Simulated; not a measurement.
# Cd2SeO (ordered alloy on wurtzite lattice): Wannier inputs, tried as typed, part 2 of 2

Which of these Wannier inputs for Cd2SeO (ordered alloy on wurtzite lattice) end well? Each is run as it stands.

Plane waves, PAW; the settings change from run to run, as each input shows.

## 4. Input 3

File input.yaml:

```yaml
crystal:
  lattice:
    - [3.9326261026, 0.0, 0.0]
    - [-1.9663130513, 3.4057541084, 0.0]
    - [0.0, 0.0, 6.5492775012]
  atoms:
    - { symbol: O, position: [0.6666666667, 0.3333333333, 0.0053175435] }
    - { symbol: Se, position: [0.3333333333, 0.6666666667, 0.4876715637] }
    - { symbol: Cd, position: [0.6666666667, 0.3333333333, 0.6732963328] }
    - { symbol: Cd, position: [0.3333333333, 0.6666666667, 0.0837145601] }
kpoints:
  mp_grid: { grid: [6, 6, 4] }
  band_path:
    path:
      - [[0.0, 0.0, 0.0], [0.5, -4.529477705375e-17, -1.694788635991e-18], [0.3333333333333, 0.3333333333333, -1.694788635998e-18], [0.0, 0.0, 0.0], [-8.913128218231e-36, -2.530531829639e-35, 0.5], [0.5, -4.529477705375e-17, 0.5], [0.3333333333333, 0.3333333333333, 0.5], [-8.913128218231e-36, -2.530531829639e-35, 0.5]]
      - [[0.5, -4.529477705375e-17, 0.5], [0.5, -4.529477705375e-17, -1.694788635991e-18]]
      - [[0.3333333333333, 0.3333333333333, 0.5], [0.3333333333333, 0.3333333333333, -1.694788635998e-18]]
    npoints: 10
hamiltonian:
  xc: pbe
scf:
  occupations: { method: fermi_dirac, width: 0.02 }
  n_extra_bands: 6
output:
  forces: false
  stress: false
  eigenvalues: true
  wannier:
    kmesh: [2, 2, 2]
    projections:
      - { species: O, l: s, shell: 2 }
      - { species: O, l: p, shell: 2 }
      - { species: Se, l: s, shell: 4 }
      - { species: Se, l: p, shell: 4 }
    minimise: true
    write_hr: true
    conv_tol: 1.0e-08
    max_iter: 1000
  write_density: true
  write_potential: true
  elf: true
  volumetric_format: npy
```

Launch:

```
$ dft run input.yaml --threads 4 --pin off --max-ram 3686MiB --backend cpu --events-out ev --progress --plain --runs-dir out
```

What it wrote:

```text
Warning: RAYON_NUM_THREADS=4 ignored (pool sized by the plan → 4); use --threads N
scf.n_extra_bands = 6 over 31 filled bands (N_el = 62.0): the run solves 37 bands
Engine: dft, aarch64-unknown-linux-gnu
Pseudopotentials: kind: paw
Pseudopotential: O, paw, valence charge 6, recommended cutoff 420 eV (normal), O.paw
Pseudopotential: Se, paw, valence charge 16, recommended cutoff 420 eV (normal), Se.paw
Pseudopotential: Cd, paw, valence charge 20, recommended cutoff 420 eV (normal), Cd.paw
Functional definition: PBE
  parameter kappa = 0.804
  parameter beta = 0.06672455060314922
  exchange = pbe_x(kappa = kappa, mu = beta*pi^2/3)
  correlation = pbe_c(beta = beta)
Crystal: 4 atoms, lattice volume = 87.718 Å³
Basis set: ecut = 420 eV, 1761 PW (Γ)
Bands: 37, of which v1, the nominal top of the filled ones, is band 31 counted from 1 (30 counted from 0)
Symmetry: 6 space group operations
Space group: P3m1 (ITA 156), of the structure as read, at distance tolerance 4.4e-5 Å
k-points: 24 of 144 (time reversal used)
Non-local potential: O, projectors of the file, l = 0: 2, l = 1: 2, l = 2: 1
Non-local potential: Se, projectors of the file, l = 0: 2, l = 1: 2, l = 2: 3, l = 3: 1
Non-local potential: Cd, projectors of the file, l = 0: 3, l = 1: 2, l = 2: 2, l = 3: 1
PAW form: soft (Blöchl's): semilocal exchange-correlation on the pseudo side does not see the compensation charge
PAW one-centre angular grid: O, 110 points (default); XC on 64 Gauss nodes
PAW one-centre angular grid: Se, 590 points (default); XC on 64 Gauss nodes
PAW one-centre angular grid: Cd, 590 points (default); XC on 64 Gauss nodes
Initial density: superposition of atomic densities (neutral atoms: chi_scale 0, normalization atom), corrected by the library's trained network
Initial wavefunctions: pseudopotential atomic-orbital guess
Functional: x = pbe(κ = 0.804, μ = 0.2195149727645171), c = pbe(β = 0.06672455060314922)
SCF iter   1: F=—  HF=-22545.651783 eV  |F-HF|=—  |Δ(HF+E_count)|=         —  Δρ=1.99e-3  dr2=7.85e-3  ethr=1.77e-3  ⟨swp⟩=6.2  Hψ=3383  notcnv=0
preconditioner: auto → LDOS  [insulator: Δε(μ)=0.166 eV  Ē_g=12.068 eV  σ=0.020 eV  W_gap=0.71  n_scr=22 (ndim 8)  ℏωp=23.8 eV  f_vac=0.157  D(μ)=0.56/eV (n_scr^D=2)  ε∞_Penn≈4.9  β→1.0]
SCF iter   2: F=—  HF=-22545.653550 eV  |F-HF|=—  |Δ(HF+E_count)|=   1.77e-3  Δρ=2.59e-3  dr2=1.25e-2  ethr=1.27e-5  ⟨swp⟩=3.0  Hψ=1914  notcnv=0  defer=40
SCF iter   3: F=—  HF=-22545.651187 eV  |F-HF|=—  |Δ(HF+E_count)|=   2.36e-3  Δρ=6.69e-4  dr2=5.90e-4  ethr=1.27e-5  ⟨swp⟩=2.1  Hψ=1342  notcnv=0  defer=40
SCF iter   4: F=—  HF=-22545.651057 eV  |F-HF|=—  |Δ(HF+E_count)|=   1.30e-4  Δρ=1.37e-4  dr2=4.50e-5  ethr=9.51e-7  ⟨swp⟩=2.0  Hψ=1468  notcnv=0  defer=40
SCF iter   5: F=—  HF=-22545.651072 eV  |F-HF|=—  |Δ(HF+E_count)|=   1.45e-5  Δρ=6.54e-5  dr2=7.52e-6  ethr=7.26e-8  ⟨swp⟩=2.4  Hψ=1180  notcnv=0  defer=40
SCF iter   6: F=—  HF=-22545.651070 eV  |F-HF|=—  |Δ(HF+E_count)|=   1.48e-6  Δρ=3.75e-5  dr2=1.12e-6  ethr=1.21e-8  ⟨swp⟩=2.0  Hψ=1281  notcnv=0  defer=40
SCF iter   7: F=-22545.651070 eV  HF=-22545.651070 eV  |F-HF|=5.79e-9  |Δ(HF+E_count)|=   1.96e-7  Δρ=4.58e-6  dr2=1.09e-8  ethr=1.61e-10  ⟨swp⟩=5.8  Hψ=3095  notcnv=0
SCF 1 converged in 7 iterations: F = -22545.651070 eV  dr2 = 1.09e-8
NSCF: frozen V_eff on 93 k-points
NSCF: frozen V_eff on 6 k-points
the Wannier pass solved 6 of the 8 points of its mesh, and has the states at the others by symmetry: states obtained by the crystal's operations at points that were solved too leave a residual of 6.88e-13 eV (read by the count's bands and the next), within 3.33e-5 eV
NSCF: frozen V_eff on 6 k-points
the Wannier pass solved 6 of the 8 points of its mesh, and has the states at the others by symmetry: states obtained by the crystal's operations at points that were solved too leave a residual of 4.64e-13 eV (read by the count's bands and the next), within 3.33e-5 eV
SCF converged after 7 iterations
Free energy (F): -22545.651070 eV
Harris-Foulkes:  -22545.651070 eV  (|F-HF|=5.79e-9)
Internal energy: -22545.650124 eV  (E = F + TS)
E sigma→0 (E₀):  -22545.650597 eV
Entropy (-TS):   -0.000946 eV (-0.237 meV/atom)
Fermi energy:    8.879231 eV
--- Per-component energies (eV) ---
  E_band       = -1332.565023
  E_kinetic    = 1301.996350
  E_local      = -9995.276612  (includes V_loc(G=0)·N_el)
  E_nonlocal   = -479.475907
  E_hartree    = 4686.382743
  E_xc         = -530.872287
  E_vxc        = -634.737059  (∫ρ·V_xc dr)
  E_paw        = -10236.407929  (= ΣΔE_a)
  E_vpaw       = -897.837656  (= ΣTr[D̂ρ^β])
  E_aug_tail   = 0.001819  (compensation charges beyond the density's cutoff)
  E_ewald      = -7291.998301
  E_smearing   = -0.000946  (= −TS)
  E_closure    = 0.000000  (closes the sum)
  Σ components = -22545.651070   (vs F -22545.651070, Δ=0.00e0)
--- Band table (eV; the first three rows and the last of 24) ---
  k-point 0: bands = ["-93.0458", "-92.9320", "-54.1911", "-54.0932", "-54.0932", "-54.0383", "-54.0383", "-53.9506", "-38.0740", "-38.0548", "-38.0548", "-37.9982", "-37.9982", "-8.6854", "-4.1195", "0.5756", "0.5756", "0.6005", "0.7432", "0.7432", "0.9876", "0.9876", "1.1811", "1.1811", "1.2499", "3.7589", "6.9174", "6.9174", "7.5255", "7.8205", "8.8623", "8.8623", "12.1505", "15.1634", "16.1412", "16.1412", "16.8451"]
  k-point 1: bands = ["-93.0458", "-92.9320", "-54.1911", "-54.0932", "-54.0932", "-54.0383", "-54.0383", "-53.9506", "-38.0740", "-38.0548", "-38.0548", "-37.9982", "-37.9982", "-8.6835", "-4.1125", "0.5802", "0.5802", "0.6171", "0.7257", "0.7257", "1.0066", "1.0066", "1.0311", "1.1741", "1.1741", "4.2481", "6.5233", "6.9410", "6.9410", "8.8375", "8.8375", "8.9409", "11.9005", "14.2630", "16.1210", "16.1210", "16.9091"]
  k-point 2: bands = ["-93.0458", "-92.9320", "-54.1911", "-54.0931", "-54.0931", "-54.0383", "-54.0383", "-53.9506", "-38.0740", "-38.0548", "-38.0548", "-37.9982", "-37.9982", "-8.6816", "-4.1054", "0.5863", "0.5863", "0.6739", "0.7076", "0.7076", "0.8061", "1.0266", "1.0266", "1.1652", "1.1652", "4.9940", "5.6918", "6.9654", "6.9654", "8.8120", "8.8120", "9.8894", "11.2792", "13.6900", "16.1071", "16.1071", "16.8469"]
  k-point 23: bands = ["-93.0458", "-92.9319", "-54.1910", "-54.0939", "-54.0938", "-54.0390", "-54.0389", "-53.9505", "-38.0738", "-38.0549", "-38.0548", "-37.9980", "-37.9979", "-8.5651", "-3.6204", "0.6344", "0.6805", "0.7819", "0.9118", "1.0181", "1.0290", "1.0884", "1.0898", "1.4687", "1.5907", "4.3194", "4.5803", "5.4507", "6.2664", "6.5976", "7.3624", "12.1775", "12.8114", "13.2235", "13.3040", "15.7852", "16.4235"]
Wannier search: line search 1 of at most 1000: gauge-dependent spread (as the search counts it) 2.1093295 Å², largest recent change 1.7e-1 Å² and fall left 5.8e-2 Å² against conv_tol 1.0e-8 Å², 0 stops escaped
```

Wall time 6.1 s (4 threads of Arm Neoverse V2, shared host); peak memory 0.47 GiB.

wannier.win names the bands that the functions span: 14-15, combinations of 26-32 (counted from 1; 31 are filled by count, though the bands overlap). Combinations are drawn from entangled bands, so such a model needn't follow any one band.

The head of wannier.spreads.toml:

```toml
omega_i_ang2 = 9.793729959050594
omega_d_ang2 = 0.023686993503371806
omega_od_ang2 = 0.8634502016985554
omega_total_ang2 = 10.680867154252521
least_projectability = 0.757578148821436
b_vectors_match_mmn = true
n_iter = 31
converged = true
rejected_fitted_steps = 0
```

The functions (centres in Å, on-site energies from the highest level of the last filled band):

```csv
n,x,y,z,spread (Å²),on-site (eV),nearest atoms,distance (Å)
1,1.630,1.330,0.108,1.007,-6.793,O1,0.40
2,1.966,1.135,-0.435,1.154,-5.958,O1,0.47
3,2.303,1.330,0.108,1.007,-6.793,O1,0.40
4,1.966,0.747,0.108,1.007,-6.793,O1,0.40
5,-0.547,1.955,3.485,1.495,-4.730,Se2,0.70
6,0.000,2.271,2.629,2.022,-5.289,Se2,0.56
7,0.547,1.955,3.485,1.495,-4.730,Se2,0.70
8,0.000,2.902,3.485,1.495,-4.730,Se2,0.70
```

Along the path each interpolated band stays within 0.02, 0.09, 0.25, 0.32, 0.49, 0.44, 0.46, 0.69 eV of the nearest computed level, from the lowest band up.

## 5. Summary

This closing draws on all 2 parts.

```tsv
input	settings	ended	result	time
1	PBE, 16 functions, 3×3×3	converged	spread 15.86 Å²	7.2 s
2	PBE, 6 functions, 6×6×4	converged	spread 14.33 Å²	9 s
3	PBE, 8 functions, 2×2×2	converged	spread 10.68 Å²	6.1 s
```

**Reading.** 3 converged. Over the sound inputs the mean spread of a function spans 0.99 to 2.39 Å². These numbers test the settings; they aren't properties of the solid.
